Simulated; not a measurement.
# Ni3AgC: magnetic states, part 2 of 2

Aim, for Ni3AgC: find which magnetic order is lowest.

DFT PBE, scalar-relativistic, plane waves, PAW for the base; runs at other levels say so in their headings and inputs. The steps go on from the part before.

## 4. Start: ferrimagnetic in the cell, signs ++-, with r2SCAN

input.yaml reads:

```yaml
crystal:
  lattice:
    - [3.8356006073, 0.0, 0.0]
    - [0.0, 3.8356006073, 0.0]
    - [0.0, 0.0, 3.8356006073]
  atoms:
    - { symbol: Ag, position: [0.0, 0.0, 0.0] }
    - { symbol: C, position: [0.5, 0.5, 0.5] }
    - { symbol: Ni, position: [0.5, 0.5, 0.0], spin: 1.0 }
    - { symbol: Ni, position: [0.5, 0.0, 0.5], spin: 1.0 }
    - { symbol: Ni, position: [0.0, 0.5, 0.5], spin: -1.0 }
basis:
  ecutwfc: 500
kpoints:
  mp_grid: { grid: [10, 10, 10] }
hamiltonian:
  xc: r2scan
scf:
  occupations: { method: gaussian, width: 0.1 }
  lower_state_search: "off"
output:
  forces: true
  stress: true
  eigenvalues: true
  populations: true
  write_density: true
  write_potential: true
  elf: true
  volumetric_format: npy
magnetization:
  spin_polarized: true
```

On the command line:

```bash
$ dft run input.yaml --threads 1 --pin off --max-ram 2560MiB --backend cpu --events-out ev --progress --plain --runs-dir out
```

The program printed:

```text
Warning: RAYON_NUM_THREADS=1 ignored (pool sized by the plan → 1); use --threads N
Engine: dft, aarch64-unknown-linux-gnu
Pseudopotentials: kind: paw
Pseudopotential: Ag, paw, valence charge 19, recommended cutoff 500 eV (meta_gga), Ag.paw
Pseudopotential: C, paw, valence charge 4, recommended cutoff 500 eV (meta_gga), C.paw
Pseudopotential: Ni, paw, valence charge 18, recommended cutoff 500 eV (meta_gga), Ni.paw
Functional definition: r2SCAN
  parameter k0 = 0.174
  parameter k1 = 0.065
  parameter a1 = 4.9479
  exchange = r2scan_x(k0 = k0, k1 = k1, a1 = a1)
  correlation = r2scan_c
Crystal: 5 atoms, lattice volume = 56.429 Å³
Basis set: ecut = 500 eV, 1365 PW (Γ), exchange–correlation on 120×120×120 points (64 copies of the dense FFT grid, shifted against one another)
Bands: 48, of which v1, the nominal top of the filled ones, is band 39 counted from 1 (38 counted from 0)
Symmetry: 16 space group operations
Space group: P4/mmm (ITA 123), of the structure as read, at distance tolerance 3.8e-5 Å
Magnetic group: BNS 123.339 (UNI 999), of the structure as read, at distance tolerance 3.8e-5 Å
k-points: 126 of 1000
Non-local potential: Ag, projectors of the file, l = 0: 3, l = 1: 2, l = 2: 2, l = 3: 1
Non-local potential: C, projectors of the file, l = 0: 2, l = 1: 2, l = 2: 1
Non-local potential: Ni, projectors of the file, l = 0: 3, l = 1: 2, l = 2: 3, l = 3: 1
PAW form: soft (Blöchl's): semilocal exchange-correlation on the pseudo side does not see the compensation charge
PAW frozen core: Ag, regenerated for the run's functional (the file was generated under x = pbe(κ = 0.804, μ = 0.2195149727645171), c = pbe(β = 0.06672455060314922))
PAW frozen core: C, regenerated for the run's functional (the file was generated under x = pbe(κ = 0.804, μ = 0.2195149727645171), c = pbe(β = 0.06672455060314922))
PAW frozen core: Ni, regenerated for the run's functional (the file was generated under x = pbe(κ = 0.804, μ = 0.2195149727645171), c = pbe(β = 0.06672455060314922))
PAW one-centre angular grid: Ag, 590 points (default); XC on 160 Gauss nodes
PAW one-centre angular grid: C, 302 points (default); XC on 239 of its mesh's 2573 points in the sphere
PAW one-centre angular grid: Ni, 590 points (default); XC on 160 Gauss nodes
Initial density: superposition of atomic densities (chi_scale 0.1, normalization cell, long waves kept (reshape's long-wave potential 0.00 eV rms))
Starting moments: Σ|m| = 3 μB on 3 of 5 sites
Initial wavefunctions: pseudopotential atomic-orbital guess
Functional: x = r2scan, c = r2scan; τ floored in thin density (d = 2e-4 eV/Å³)
SCF iter   1: F=-25361.773137 eV  HF=-25393.572497 eV  |F-HF|=3.18e1  |Δ(HF+E_count)|=         —  Δρ=1.48e-1 (↑1.17e-1 ↓1.48e-1)  dr2=3.58e1  dr2_τ=2.15e-1  dr2_m=1.86e0  M=0.493 μB ∫|m|=1.316 μB  β_m=0.30  ethr=3.10e-3  ⟨swp⟩=5.5  Hψ=39820  notcnv=0  defer=375
preconditioner: auto → Kerker (q_TF=auto, 2.873 Å⁻¹)  [metal: Δε(μ)=0.001 eV  Ē_g=10.163 eV  σ=0.100 eV  W_gap=0.01  n_scr=26 (ndim 8)  ℏωp=33.2 eV  f_vac=0.000  D(μ)=5.07/eV (n_scr^D=80)]
spin=Collinear: Kerker preconditioning applied to the charge; magnetization (m = ρ↑ − ρ↓) channel mixes plain (no charge-response kernel on spin).
SCF iter   2: F=-25389.360419 eV  HF=-25391.142172 eV  |F-HF|=1.78e0  |Δ(HF+E_count)|=    2.43e0  Δρ=4.44e-2 (↑4.44e-2 ↓4.40e-2)  dr2=1.90e0  dr2_τ=5.71e-2  dr2_m=3.52e-1  M=0.472 μB ∫|m|=1.646 μB  β_m=0.30  ethr=3.10e-3  ⟨swp⟩=3.0  Hψ=26758  notcnv=0  defer=742  κ⁻¹=1.0e0(r=1)
SCF iter   3: F=-25389.983584 eV  HF=-25390.923359 eV  |F-HF|=9.40e-1  |Δ(HF+E_count)|=   2.19e-1  Δρ=3.54e-2 (↑3.48e-2 ↓3.54e-2)  dr2=1.36e0  dr2_τ=8.74e-3  dr2_m=3.21e-1  M=0.455 μB ∫|m|=1.475 μB  β_m=0.30  ethr=2.47e-3  ⟨swp⟩=3.0  Hψ=20550  notcnv=0  defer=744  κ⁻¹=2.2e-2(r=2)
SCF iter   4: F=-25390.366073 eV  HF=-25390.746267 eV  |F-HF|=3.80e-1  |Δ(HF+E_count)|=   1.77e-1  Δρ=3.10e-2 (↑1.64e-2 ↓3.10e-2)  dr2=5.86e-1  dr2_τ=3.92e-3  dr2_m=2.01e-1  M=0.390 μB ∫|m|=1.425 μB  β_m=0.30  ethr=1.76e-3  ⟨swp⟩=2.1  Hψ=14215  notcnv=0  defer=752  κ⁻¹=9.9e-3(r=3)
SCF iter   5: F=-25390.551183 eV  HF=-25390.692204 eV  |F-HF|=1.41e-1  |Δ(HF+E_count)|=   5.41e-2  Δρ=2.28e-2 (↑2.28e-2 ↓1.30e-2)  dr2=2.52e-1  dr2_τ=1.89e-3  dr2_m=1.30e-1  M=0.416 μB ∫|m|=1.379 μB  β_m=0.30  ethr=7.62e-4  ⟨swp⟩=2.1  Hψ=16351  notcnv=0  defer=765  κ⁻¹=3.3e-3(r=4)
SCF iter   6: F=-25390.705354 eV  HF=-25390.678264 eV  |F-HF|=2.71e-2  |Δ(HF+E_count)|=   1.39e-2  Δρ=1.43e-2 (↑1.43e-2 ↓1.29e-2)  dr2=3.87e-2  dr2_τ=1.01e-3  dr2_m=7.83e-2  M=0.388 μB ∫|m|=1.350 μB  β_m=0.30  ethr=3.27e-4  ⟨swp⟩=2.2  Hψ=16240  notcnv=0  defer=761  κ⁻¹=6.3e-5(r=5)
SCF iter   7: F=-25390.705089 eV  HF=-25390.706590 eV  |F-HF|=1.50e-3  |Δ(HF+E_count)|=   2.83e-2  Δρ=1.16e-2 (↑1.16e-2 ↓8.39e-3)  dr2=2.20e-2  dr2_τ=4.04e-4  dr2_m=4.53e-2  M=0.383 μB ∫|m|=1.336 μB  β_m=1.20  ethr=5.02e-5  ⟨swp⟩=2.1  Hψ=25642  notcnv=0  defer=762
Mixer restart at iter 7: flushing history
spin-set hold released at iteration 7 (site moments contracting): the magnetisation degrees of freedom join the quasi-Newton model from the next iteration; the mixer history was flushed
SCF iter   8: F=-25390.715487 eV  HF=-25390.681583 eV  |F-HF|=3.39e-2  |Δ(HF+E_count)|=   2.50e-2  Δρ=2.10e-3 (↑2.10e-3 ↓1.76e-3)  dr2=4.22e-3  dr2_τ=1.06e-4  dr2_m=2.81e-4  M=0.367 μB ∫|m|=1.320 μB  β_m=1.20  ethr=2.85e-5  ⟨swp⟩=2.3  Hψ=20706  notcnv=0  defer=762  κ⁻¹=1.0e0(r=1)
SCF iter   9: F=-25390.717229 eV  HF=-25390.702514 eV  |F-HF|=1.47e-2  |Δ(HF+E_count)|=   2.09e-2  Δρ=2.56e-3 (↑2.56e-3 ↓1.26e-3)  dr2=3.74e-3  dr2_τ=3.18e-5  dr2_m=7.75e-4  M=0.363 μB ∫|m|=1.295 μB  β_m=1.20  ethr=5.48e-6  ⟨swp⟩=2.0  Hψ=18188  notcnv=0  defer=762  κ⁻¹=6.2e-2(r=2)
[... 12 lines left out ...]
SCF iter  22: F=-25390.724727 eV  HF=-25390.724723 eV  |F-HF|=3.89e-6  |Δ(HF+E_count)|=   5.25e-8  Δρ=3.03e-5 (↑3.03e-5 ↓2.28e-5)  dr2=1.10e-7  dr2_τ=1.77e-9  dr2_m=3.50e-7  M=0.301 μB ∫|m|=1.024 μB  β_m=1.20  ethr=1.73e-10  ⟨swp⟩=1.2  Hψ=11415  notcnv=0  κ⁻¹=1.6e-5(r=8)
SCF iter  23: F=-25390.724727 eV  HF=-25390.724724 eV  |F-HF|=3.36e-6  |Δ(HF+E_count)|=   9.14e-7  Δρ=2.83e-5 (↑2.83e-5 ↓2.26e-5)  dr2=1.09e-7  dr2_τ=1.65e-9  dr2_m=3.17e-7  M=0.301 μB ∫|m|=1.024 μB  β_m=1.20  ethr=1.30e-10  ⟨swp⟩=8.5  Hψ=79634  notcnv=0  κ⁻¹=1.5e-5(r=8)
SCF iter  24: F=-25390.724726 eV  HF=-25390.724722 eV  |F-HF|=4.54e-6  |Δ(HF+E_count)|=   2.06e-6  Δρ=3.02e-5 (↑3.02e-5 ↓2.34e-5)  dr2=1.11e-7  dr2_τ=1.89e-9  dr2_m=3.53e-7  M=0.301 μB ∫|m|=1.025 μB  β_m=1.20  ethr=1.42e-10  ⟨swp⟩=2.0  Hψ=21165  notcnv=0  κ⁻¹=6.8e-5(r=8)
SCF iter  25: F=-25390.724726 eV  HF=-25390.724722 eV  |F-HF|=4.53e-6  |Δ(HF+E_count)|=   1.19e-8  Δρ=3.02e-5 (↑3.02e-5 ↓2.34e-5)  dr2=1.11e-7  dr2_τ=1.89e-9  dr2_m=3.53e-7  M=0.301 μB ∫|m|=1.025 μB  β_m=1.20  ethr=1.42e-10  ⟨swp⟩=1.0  Hψ=11330  notcnv=0  κ⁻¹=1.1e-5(r=8)
SCF iter  26: F=-25390.724726 eV  HF=-25390.724722 eV  |F-HF|=4.31e-6  |Δ(HF+E_count)|=   1.57e-7  Δρ=2.90e-5 (↑2.90e-5 ↓2.49e-5)  dr2=1.06e-7  dr2_τ=2.13e-9  dr2_m=3.55e-7  M=0.301 μB ∫|m|=1.025 μB  β_m=1.20  ethr=1.42e-10  ⟨swp⟩=2.0  Hψ=15370  notcnv=0  κ⁻¹=1.1e-5(r=8)
SCF iter  27: F=-25390.724731 eV  HF=-25390.724729 eV  |F-HF|=1.73e-6  |Δ(HF+E_count)|=   7.47e-6  Δρ=1.85e-5 (↑1.85e-5 ↓1.35e-5)  dr2=1.20e-7  dr2_τ=8.99e-10  dr2_m=1.08e-7  M=0.306 μB ∫|m|=1.020 μB  β_m=1.20  ethr=1.38e-10  ⟨swp⟩=3.1  Hψ=30845  notcnv=0  κ⁻¹=1.6e-4(r=8)
SCF iter  28: F=-25390.724732 eV  HF=-25390.724730 eV  |F-HF|=1.49e-6  |Δ(HF+E_count)|=   8.23e-7  Δρ=1.53e-5 (↑1.53e-5 ↓1.38e-5)  dr2=4.65e-8  dr2_τ=5.93e-10  dr2_m=9.00e-8  M=0.308 μB ∫|m|=1.022 μB  β_m=1.20  ethr=1.30e-10  ⟨swp⟩=8.2  Hψ=88680  notcnv=0  κ⁻¹=1.1e-4(r=8)
SCF iter  29: F=-25390.724734 eV  HF=-25390.724733 eV  |F-HF|=6.07e-7  |Δ(HF+E_count)|=   3.37e-6  Δρ=9.13e-6 (↑9.13e-6 ↓8.82e-6)  dr2=2.22e-8  dr2_τ=4.95e-10  dr2_m=2.97e-8  M=0.314 μB ∫|m|=1.017 μB  β_m=1.20  ethr=6.03e-11  ⟨swp⟩=11.7  Hψ=114839  notcnv=0  κ⁻¹=1.6e-4(r=8)
SCF iter  30: F=-25390.724734 eV  HF=-25390.724734 eV  |F-HF|=6.25e-7  |Δ(HF+E_count)|=   4.39e-7  Δρ=6.15e-6 (↑6.15e-6 ↓6.07e-6)  dr2=1.83e-8  dr2_τ=2.73e-10  dr2_m=9.42e-9  M=0.318 μB ∫|m|=1.015 μB  β_m=1.20  ethr=2.89e-11  ⟨swp⟩=10.6  Hψ=97729  notcnv=0  κ⁻¹=1.5e-4(r=8)
SCF iter  31: F=-25390.724734 eV  HF=-25390.724734 eV  |F-HF|=8.72e-8  |Δ(HF+E_count)|=   5.60e-7  Δρ=3.70e-6 (↑3.70e-6 ↓3.32e-6)  dr2=8.20e-9  dr2_τ=7.09e-11  dr2_m=1.33e-9  M=0.317 μB ∫|m|=1.017 μB  ethr=2.38e-11  ⟨swp⟩=9.8  Hψ=93366  notcnv=0
SCF 1 converged in 31 iterations: F = -25390.724734 eV  dr2 = 8.20e-9
this state was not tested for a lower state beside it, because the mixer in use, unlike msr1, does not test its closes by its own steps (another_mixer; see scf.mixing.algorithm and scf.lower_state_search)
SCF converged after 31 iterations
Magnetization: 0.3170 μB (38.6585 up, 38.3415 down)
Absolute magnetization: 1.0190 μB (∫|ρ↑−ρ↓|, with the PAW one-centre terms)
Spin contamination: 0.2789 ħ² per cell (⟨S²⟩ above its minimum at these occupations)
Per-site moments (μB) at R_I (Å): [(-0.00555504687428802, 1.1187739197298414), (0.020990063272588393, 0.791092625255625), (0.2883685592442794, 0.791092625255625), (0.28836855924427957, 0.791092625255625), (-0.29049203944229307, 0.791092625255625)]
Free energy (F): -25390.724734 eV
Harris-Foulkes:  -25390.724734 eV  (|F-HF|=8.72e-8)
Internal energy: -25390.707963 eV  (E = F + TS)
E sigma→0 (E₀):  -25390.716349 eV
Entropy (-TS):   -0.016772 eV (-3.354 meV/atom)
Fermi energy:    16.759505 eV
--- Per-component energies (eV) ---
  E_band       = -1216.915211
  E_kinetic    = 1463.766395
  E_local      = -13252.660729  (includes V_loc(G=0)·N_el)
  E_nonlocal   = 2038.219329
  E_hartree    = 5646.164164
  E_xc         = -460.837481
  E_vxc        = -676.558130  (∫ρ·V_xc dr)
  E_paw        = -8963.240518  (= ΣΔE_a)
  E_vpaw       = -2129.825805  (= ΣTr[D̂ρ^β])
  E_aug_tail   = 0.000789  (compensation charges beyond the density's cutoff)
  E_vtau       = 47.818627  (kinetic-family band-sum trace: ∫τ·v_τ [+ j·A + Jᵃ·Aᵃ] dr)
  E_ewald      = -11860.685621
  E_core_change = -1.434290  (= ΣΔE_core)
  E_smearing   = -0.016772  (= −TS)
  E_closure    = -0.000000  (closes the sum)
  Σ components = -25390.724734   (vs F -25390.724734, Δ=0.00e0)
--- Forces (eV/Å), atoms counted from 1 ---
  atom   1  Ag    -0.00000000     0.00000000     0.00000000
  atom   2  C     -0.00000000     0.00000000     0.00000000
  atom   3  Ni    -0.00000000     0.00000000     0.00000000
  atom   4  Ni     0.00000000     0.00000000     0.00000000
  atom   5  Ni     0.00000000     0.00000000     0.00000000
  max |Σ_I F_I| component: 1.89e-29 eV/Å
--- Stress (GPa, compression-positive) ---
       -5.204625      -0.000000       0.000000
       -0.000000      -5.186201       0.000000
        0.000000       0.000000      -5.186201
  P = ⅓ Tr σ = -5.1923 GPa (-51.923 kbar)
--- Band table (eV; the first three rows and the last of 252) ---
  k-point 0 ↑: bands = ["-90.2600", "-90.2527", "-89.7807", "-77.4779", "-49.6990", "-49.6990", "-49.1109", "-48.9725", "-48.9725", "-48.8785", "-48.8742", "-48.5215", "-48.5215", "-40.0955", "-40.0955", "-40.0947", "2.6911", "10.5073", "11.2032", "11.2034", "11.7568", "11.7696", "11.7696", "13.3529", "13.4362", "13.4362", "13.7310", "14.0213", "14.0213", "15.0566", "15.0639", "15.3390", "15.3591", "15.6265", "15.9861", "15.9861", "16.1372", "16.1372", "16.2526", "16.2885", "19.9862", "23.1339", "23.1451", "23.1451", "23.9325", "23.9541", "28.7753", "28.7808"]
  k-point 1 ↑: bands = ["-90.2599", "-90.2529", "-89.7807", "-77.4779", "-49.6989", "-49.6989", "-49.1107", "-48.9726", "-48.9725", "-48.8785", "-48.8745", "-48.5216", "-48.5215", "-40.0957", "-40.0955", "-40.0947", "2.7530", "10.5392", "11.2388", "11.2398", "11.7211", "11.7317", "11.7919", "13.0319", "13.3042", "13.3667", "13.8089", "13.9944", "14.1153", "15.0701", "15.1710", "15.3208", "15.3970", "15.7099", "15.9383", "15.9851", "16.1364", "16.1764", "16.1968", "16.2567", "20.0793", "22.4303", "23.2000", "23.2085", "23.9620", "24.8050", "28.4007", "28.5984"]
  k-point 2 ↑: bands = ["-90.2593", "-90.2535", "-89.7807", "-77.4779", "-49.6988", "-49.6986", "-49.1102", "-48.9728", "-48.9727", "-48.8785", "-48.8750", "-48.5218", "-48.5215", "-40.0965", "-40.0955", "-40.0948", "2.9245", "10.4894", "11.3349", "11.4072", "11.6274", "11.6321", "11.8530", "12.3985", "13.2543", "13.2955", "13.9038", "13.9210", "14.2662", "15.0281", "15.1378", "15.2901", "15.4724", "15.7980", "15.8379", "15.9823", "16.1345", "16.1536", "16.1670", "16.3239", "20.3017", "21.6358", "23.3326", "23.3352", "24.0041", "26.1398", "27.5898", "28.2814"]
  k-point 125 ↓: bands = ["-90.2608", "-89.7845", "-89.7845", "-77.4844", "-49.7271", "-49.1495", "-49.0932", "-48.9218", "-48.9218", "-48.5521", "-48.5521", "-48.5100", "-48.4589", "-40.1042", "-40.1032", "-40.1032", "5.0935", "9.4398", "9.4398", "9.5100", "12.0945", "12.1325", "12.1325", "12.5803", "12.5964", "13.0475", "14.7802", "14.7802", "14.8336", "15.4039", "15.4156", "15.4156", "16.0338", "16.1942", "16.2213", "16.2676", "16.2676", "16.3891", "16.4539", "16.4539", "18.7534", "18.7534", "18.7821", "21.6150", "28.3671", "28.3817", "28.3817", "29.9647"]
--- Löwdin populations: 5 sites ---
  site symbol       q [e]    m [muB]
     0     Ag     18.7609    -0.0081
     1      C      4.9949     0.0432
     2     Ni     17.5318     0.2753
     3     Ni     17.5318     0.2753
     4     Ni     17.5277    -0.2646
  spilling = 0.008480 (of n_electrons = 77.000000)
```

It took 6.5 min on 1 thread of Arm Neoverse V1, shared host; peak memory 0.9 GiB.

Per atom:

```
atom  moment in the atom's sphere (μB)  Löwdin electrons
 Ag1                             -0.01             18.76
  C2                              0.02              4.99
 Ni3                              0.29             17.53
 Ni4                              0.29             17.53
 Ni5                             -0.29             17.53
```

The Löwdin counts miss 0.65 of the 77 electrons, which the atomic orbitals do not span, so they are no charges.

Density in a lattice plane of the grid's cell (edges 3.84 and 3.84 Å, at 0.500 of the third edge), which holds C and Ni.

Ten even steps from ' ' (0.11 e/Å³) to '@' (60.81 e/Å³):
```
                  ..--++**++--..                
                    ..::::::..                  
                                                
                                                
                                                
                                                
                                                
::::..                                      ..::
##++--..                                  ..--++
@@##==..                                  ..==##
##++--..                                  ..--++
::::..                                      ..::
                                                
                                                
                                                
                                                
                                                
                    ..::::::..                  
                  ..--++**++--..                
                  ..==##@@##==..                
```
Columns run along the first of these edges and rows up along the second, over one cell in 24 and 20 even steps from the bottom left corner. Atoms in the plane (fractional): C at (0.50, 0.50), Ni at (0.50, 0.00), Ni at (0.00, 0.50).

ELF in the same plane.

Values, 12 rows by 12 columns:
```
0.20 0.21 0.19 0.16 0.24 0.40 0.53 0.40 0.24 0.16 0.19 0.21
0.18 0.19 0.21 0.18 0.17 0.23 0.27 0.23 0.17 0.18 0.21 0.19
0.17 0.16 0.17 0.26 0.29 0.31 0.33 0.31 0.29 0.26 0.17 0.16
0.29 0.24 0.17 0.29 0.61 0.71 0.72 0.71 0.61 0.29 0.17 0.24
0.52 0.40 0.23 0.31 0.71 0.59 0.36 0.59 0.71 0.31 0.23 0.40
0.72 0.53 0.27 0.33 0.72 0.35 0.01 0.35 0.72 0.33 0.27 0.53
0.52 0.40 0.23 0.31 0.71 0.59 0.36 0.59 0.71 0.31 0.23 0.40
0.29 0.24 0.17 0.29 0.61 0.71 0.72 0.71 0.61 0.29 0.17 0.24
0.17 0.16 0.17 0.26 0.29 0.31 0.33 0.31 0.29 0.26 0.17 0.16
0.18 0.19 0.21 0.18 0.17 0.23 0.27 0.23 0.17 0.18 0.21 0.19
0.20 0.21 0.19 0.16 0.24 0.40 0.53 0.40 0.24 0.16 0.19 0.21
0.20 0.20 0.18 0.17 0.29 0.52 0.72 0.52 0.29 0.17 0.18 0.20
```
Columns run along the first of these edges and rows up along the second, over one cell in 12 and 12 even steps from the bottom left corner. Atoms in the plane (fractional): C at (0.50, 0.50), Ni at (0.50, 0.00), Ni at (0.00, 0.50).

Both are smooth fields of the valence electrons: close to the nuclei they are not physical.

Spin density (up less down) in a lattice plane of the grid's cell (edges 3.84 and 3.84 Å, at 0.500 of the third edge), which holds C and Ni.

Values in e/Å³, 12 rows by 12 columns:
```
 0.00  0.00  0.00  0.00  0.02  0.20  0.55  0.20  0.02  0.00  0.00  0.00
 0.00  0.00  0.00  0.00  0.01  0.02  0.01  0.02  0.01  0.00  0.00  0.00
 0.00  0.00  0.00  0.00  0.00  0.00  0.00  0.00  0.00  0.00  0.00  0.00
 0.00 -0.03 -0.01  0.01  0.01  0.00  0.00  0.00  0.01  0.01 -0.01 -0.03
-0.36 -0.29 -0.04  0.01  0.02  0.02  0.00  0.02  0.02  0.01 -0.04 -0.29
-1.30 -0.62 -0.03  0.02  0.03  0.05  0.02  0.05  0.03  0.02 -0.03 -0.62
-0.36 -0.29 -0.04  0.01  0.02  0.02  0.00  0.02  0.02  0.01 -0.04 -0.29
 0.00 -0.03 -0.01  0.01  0.01  0.00  0.00  0.00  0.01  0.01 -0.01 -0.03
 0.00  0.00  0.00  0.00  0.00  0.00  0.00  0.00  0.00  0.00  0.00  0.00
 0.00  0.00  0.00  0.00  0.01  0.02  0.01  0.02  0.01  0.00  0.00  0.00
 0.00  0.00  0.00  0.00  0.02  0.20  0.55  0.20  0.02  0.00  0.00  0.00
 0.00  0.00  0.00  0.00  0.01  0.29  1.27  0.29  0.01  0.00  0.00  0.00
```
Columns run along the first of these edges and rows up along the second, over one cell in 12 and 12 even steps from the bottom left corner. Atoms in the plane (fractional): C at (0.50, 0.50), Ni at (0.50, 0.00), Ni at (0.00, 0.50).

The highest ELF values outside the cores: 0.76 in the shell around C, 0.6 Å from C.

Result: -5078.1433 eV/atom at zero smearing, pressure -5.19 GPa and no gap on the mesh. Site moments in spheres: Ni +0.29 (×2), Ni -0.29 μB; cell moment 0.32 μB. The log warns that the state wasn't tested for a lower one.

## 5. The magnetic starts in order of energy with r2SCAN

All runs keep the base geometry. Signs run over the atoms with starting moments. Energies are extrapolated to zero smearing. The moments by site are integrated in spheres around the atoms, sized by the neighbour distance.

```
                               start                    ends  energy above the lowest (meV/atom)        site moments (μB)  gap on the mesh (eV)  pressure (GPa)  CPU time
                       ferromagnetic           ferromagnetic                                0.00   C +0.06, Ni +0.29 (×3)                 metal            -5.3   1.8 min
ferrimagnetic in the cell, signs ++-           ferrimagnetic                                3.45  Ni +0.29 (×2), Ni -0.29                 metal            -5.2   6.5 min
                             no spin  non-magnetic (imposed)                                8.71                     none                 metal            -5.7      27 s
```

## 6. What came out

The summary covers parts 1 to 2.

| quantity | value |
| --- | --- |
| lowest state with r2SCAN | ferromagnetic; moments C +0.06, Ni +0.29 (×3) μB; metal |

In words: Lowest with r2SCAN: the ferromagnetic state (site moments C +0.06, Ni +0.29 (×3) μB); the best ferrimagnetic state lies 3.45 meV/atom higher. The smearing term, up to 7.29 meV/atom, is not small against this difference, so the figure hangs on smearing and mesh. Only these starts were tried, so a lower state is not ruled out. Other magnetic orders or occupations could lie lower; they were not searched in full. 
